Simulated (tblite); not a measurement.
# C2H3F2Si (SMILES [H]/[C]=C\[SiH](F)F) at GFN1-xTB

What is the electronic atomisation energy of C2H3F2Si at GFN1-xTB? 

Program for the calculation: tblite 0.8.0.

19 further runs of the same task are left out: 19 set aside as unsound or not needed.

## (1) The structure to begin with

The species is C2H3F2Si (8 atoms), meant as a doublet with charge 0. As SMILES, `[H]/[C]=C\[SiH](F)F`. The coordinates come from a PBE0-D4/def2-TZVP relaxation. This is one conformer, not always the lowest.

Bond lengths: C1–C2 1.305 Å, C2–Si3 1.846 Å, Si3–F4 1.588 Å, Si3–F5 1.588 Å, C1–H6 1.082 Å, C2–H7 1.091 Å, Si3–H8 1.473 Å. Angles: C1–C2–Si3 118.6°, C2–Si3–F4 110.3°, C2–Si3–F5 110.3°, F4–Si3–F5 106.1°, C1–C2–H7 120.9°, Si3–C2–H7 120.5°, C2–C1–H6 137.0°, C2–Si3–H8 112.0°, F4–Si3–H8 109.0°, F5–Si3–H8 108.9°.

## (2) Energy and gradient at GFN1-xTB

geom.xyz

```xyz
8

C      0.855200     0.475100     1.494400
C      0.948700     0.119800     0.241900
Si    -0.602400    -0.240700    -0.691900
F     -0.572000    -1.723000    -1.260300
F     -0.719900     0.713400    -1.955600
H      0.063700     0.635800     2.215100
H      1.921500     0.036900    -0.245900
H     -1.802600    -0.074200     0.146400
```

calc.py

```python
# GFN1-xTB energy and gradient
import json
import numpy as np
from tblite.interface import Calculator
from tblite.interface import symbols_to_numbers

symbols = list(map(str, np.loadtxt("geom.xyz", skiprows=2, usecols=0, dtype=str, ndmin=1)))
numbers = np.array(symbols_to_numbers(symbols))
positions = np.loadtxt("geom.xyz", skiprows=2, usecols=(1, 2, 3), ndmin=2) / 0.52917721

tb = Calculator("GFN1-xTB", numbers, positions, charge=0, uhf=1)
tb.set("verbosity", 0)
tb.set("accuracy", 0.1)
tb.add("spin-polarization", 1.0)
res = tb.singlepoint()

print(f"Total energy: {res.get('energy') * 27.211386:.8f} eV")
eps = np.atleast_2d(res.get("orbital-energies")) * 27.211386
occ = np.atleast_2d(res.get("orbital-occupations"))
filled = occ.sum(axis=0) if eps.shape[0] == 1 else occ[0]
homo = np.nonzero(filled > 0.5)[0].max()
print(f"HOMO {eps[0, homo]:.4f} eV")
if homo + 1 < eps.shape[1]:
    print(f"LUMO {eps[0, homo + 1]:.4f} eV, gap {eps[0, homo + 1] - eps[0, homo]:.4f} eV")
mu = res.get("dipole") * 2.541746
print(f"|mu|: {np.linalg.norm(mu):.4f} D, components " + " ".join(f"{c:.4f}" for c in mu))
q = res.get("charges")
g = res.get("gradient")
print("atom     charge      dE/dx        dE/dy        dE/dz   (Eh/bohr)")
for i, s in enumerate(symbols):
    print(f"{s:<2}{i + 1:<3} {q[i]:9.4f} {g[i, 0]:12.7f} {g[i, 1]:12.7f} {g[i, 2]:12.7f}")
print(f"gradient norm {np.linalg.norm(g):.6f} Eh/bohr")
out = {k: np.asarray(res.get(k)).tolist() for k in ("energy", "gradient", "charges", "dipole", "orbital-energies", "orbital-occupations")}
out.update(symbols=symbols, positions=(positions * 0.529177210903).tolist())
json.dump(out, open("results.json", "w"))
```

The run is started by

```console
$ python calc.py
```

Output:

```text
Total energy: -490.48561935 eV
HOMO -9.9528 eV
LUMO -7.2944 eV, gap 2.6584 eV
|mu|: 1.2844 D, components -0.0129 0.3519 1.2351
atom     charge      dE/dx        dE/dy        dE/dz   (Eh/bohr)
C 1     -0.0741   -0.0039012   -0.0033988   -0.0109977
C 2     -0.0641   -0.0077139   -0.0010300   -0.0019609
Si3      0.5214    0.0225205    0.0022790    0.0030706
F 4     -0.2240    0.0011138   -0.0015199   -0.0005384
F 5     -0.2240    0.0009541    0.0011035   -0.0012743
H 6      0.0393   -0.0029609    0.0010804    0.0043596
H 7      0.0531   -0.0014643   -0.0007915   -0.0024576
H 8     -0.0277   -0.0085481    0.0022773    0.0097987
gradient norm 0.030879 Eh/bohr
```

Wall time 0.37 s (1 thread of Intel Xeon at 2.50GHz (Skylake/Cascade Lake), shared host).

## (3) The C atom: a single-point energy at GFN1-xTB

geom.xyz

```xyz
1
start geometry
C      0.000000     0.000000     0.000000
```

run.py

```python
import json
import numpy as np
from tblite.interface import Calculator
from tblite.interface import symbols_to_numbers

symbols = list(map(str, np.loadtxt("geom.xyz", skiprows=2, usecols=0, dtype=str, ndmin=1)))
numbers = np.array(symbols_to_numbers(symbols))
positions = np.loadtxt("geom.xyz", skiprows=2, usecols=(1, 2, 3), ndmin=2) / 0.5291772

calculator = Calculator("GFN1-xTB", numbers, positions, charge=0, uhf=2)
calculator.set("verbosity", 0)
calculator.set("accuracy", 0.1)
calculator.add("spin-polarization", 1.0)
sp = calculator.singlepoint()

print(f"total energy: {sp.get('energy'):.8f} Eh")
eps = np.atleast_2d(sp.get("orbital-energies")) * 27.211386
occ = np.atleast_2d(sp.get("orbital-occupations"))
filled = occ.sum(axis=0) if eps.shape[0] == 1 else occ[0]
homo = np.nonzero(filled > 0.5)[0].max()
print(f"HOMO {eps[0, homo]:.4f} eV")
if homo + 1 < eps.shape[1]:
    print(f"LUMO {eps[0, homo + 1]:.4f} eV, gap {eps[0, homo + 1] - eps[0, homo]:.4f} eV")
mu = sp.get("dipole") * 2.541746
print(f"|mu|: {np.linalg.norm(mu):.4f} D, components " + " ".join(f"{c:.4f}" for c in mu))
q = sp.get("charges")
print("Charges:", " ".join(f"{s}{i + 1}={c:+.4f}" for i, (s, c) in enumerate(zip(symbols, q))))
out = {k: np.asarray(sp.get(k)).tolist() for k in ("energy", "gradient", "charges", "dipole", "orbital-energies", "orbital-occupations")}
out.update(symbols=symbols, positions=(positions * 0.529177210903).tolist())
json.dump(out, open("results.json", "w"))
```

Run the same way, it converges to -1.78467 Eh (log not shown).

## (4) The F atom: a single-point energy at GFN1-xTB

script.py

```python
import json
import numpy as np
from ase import Atoms
from tblite.ase import TBLite
from ase.units import Hartree
from ase.units import Debye

mol = Atoms(
    symbols=["F"],
    positions=[
        [0.000000, 0.000000, 0.000000],
    ],
)
start = mol.get_positions()

mol.calc = TBLite(
    method="GFN1-xTB",
    charge=0,
    multiplicity=2,
    accuracy=0.1,
    spin_polarization=1.0,
)
print(f"Potential energy: {mol.get_potential_energy() / Hartree:.6f} Eh")
print(f"Dipole: {np.linalg.norm(mol.get_dipole_moment()) / Debye:.4f} D")
for a, q in zip(mol, mol.get_charges()):
    print(f"{a.symbol}{a.index + 1} {q:+.4f}")
json.dump(dict(energy=mol.get_potential_energy(), forces=mol.get_forces().tolist(), dipole=mol.get_dipole_moment().tolist(), charges=mol.get_charges().tolist(),
               symbols=mol.get_chemical_symbols(), start=start.tolist(), final=mol.positions.tolist()), open("results.json", "w"))
```

Run the same way, it converges to -5.01191 Eh (log not shown).

## (5) The H atom: the energy at GFN1-xTB

run.py

```python
import json
import numpy as np
from tblite.interface import Calculator

symbols = ["H"]
numbers = np.array([1])
positions = np.array([
    [0.000000, 0.000000, 0.000000],
]) / 0.5291772  # angstrom to bohr

tb = Calculator("GFN1-xTB", numbers, positions, charge=0, uhf=1)
tb.set("verbosity", 0)
tb.set("accuracy", 0.1)
tb.add("spin-polarization", 1.0)
result = tb.singlepoint()

print(f"E(total): {result.get('energy'):.8f} Eh")
eps = np.atleast_2d(result.get("orbital-energies")) * 27.211386
occ = np.atleast_2d(result.get("orbital-occupations"))
filled = occ.sum(axis=0) if eps.shape[0] == 1 else occ[0]
homo = np.nonzero(filled > 0.5)[0].max()
print("  MO   occupation   energy/eV")
for i in range(max(0, homo - 4), min(eps.shape[1], homo + 5)):
    print(f"{i + 1:4d} {filled[i]:10.4f} {eps[0, i]:12.4f}")
mu = result.get("dipole") * 2.541746
print(f"Dipole moment: {np.linalg.norm(mu):.4f} D, components " + " ".join(f"{c:.4f}" for c in mu))
q = result.get("charges")
print("Charges:", " ".join(f"{s}{i + 1}={c:+.4f}" for i, (s, c) in enumerate(zip(symbols, q))))
out = {k: np.asarray(result.get(k)).tolist() for k in ("energy", "gradient", "charges", "dipole", "orbital-energies", "orbital-occupations")}
out.update(symbols=symbols, positions=(positions * 0.529177210903).tolist())
json.dump(out, open("results.json", "w"))
```

Run the same way, it converges to -0.43724 Eh (log not shown).

## (6) The Si atom: a single-point energy at GFN1-xTB

run.py

```python
import json
import numpy as np
from ase import Atom, Atoms
from tblite.ase import TBLite
from ase.units import kcal, mol as mol_
from ase.units import Debye

mol = Atoms([
    Atom("Si", (0.000000, 0.000000, 0.000000)),
])
start = mol.get_positions()

mol.calc = TBLite(
    method="GFN1-xTB",
    charge=0,
    multiplicity=3,
    accuracy=0.1,
    spin_polarization=1.0,
)
print(f"Energy: {mol.get_potential_energy() / (kcal / mol_):.6f} kcal/mol")
print(f"Dipole: {np.linalg.norm(mol.get_dipole_moment()) / Debye:.4f} D")
print("Charges:", np.round(mol.get_charges(), 4))
json.dump(dict(energy=mol.get_potential_energy(), forces=mol.get_forces().tolist(), dipole=mol.get_dipole_moment().tolist(), charges=mol.get_charges().tolist(),
               symbols=mol.get_chemical_symbols(), start=start.tolist(), final=mol.positions.tolist()), open("results.json", "w"))
```

Run the same way, it converges to -1.65220 Eh (log not shown).

## (7) Outcome

Level: GFN1-xTB.

| quantity | value |
| --- | --- |
| molecule: total energy | -18.02501 Eh |
| molecule: dipole moment | 1.28 D |
| molecule: HOMO energy (as the program lists it) | -9.95 eV |
| molecule: LUMO energy (as the program lists it) | -7.29 eV |
| molecule: largest force on an atom | 1.175 eV/Å |
| C atom: total energy | -1.78467 Eh |
| C atom: dipole moment | 0.00 D |
| C atom: HOMO energy (as the program lists it) | -11.29 eV |
| C atom: largest force on an atom | 0.000 eV/Å |
| F atom: total energy | -5.01191 Eh |
| F atom: dipole moment | 0.00 D |
| F atom: largest force on an atom | 0.000 eV/Å |
| H atom: total energy | -0.43724 Eh |
| H atom: dipole moment | 0.00 D |
| H atom: HOMO energy (as the program lists it) | -12.87 eV |
| H atom: largest force on an atom | 0.000 eV/Å |
| Si atom: total energy | -1.65220 Eh |
| Si atom: dipole moment | 0.00 D |
| Si atom: largest force on an atom | 0.000 eV/Å |
| electronic atomisation energy | 39.944 eV |

Taking the molecule apart into free atoms costs 39.94 eV (921 kcal/mol), before zero-point energy and without spin-orbit coupling. The largest force (molecule) is 1.17 eV/Å: the shape isn't a stationary point for this species at this level. Tight-binding and semi-empirical models aren't fitted to free atoms, so this value can be far from the true one.
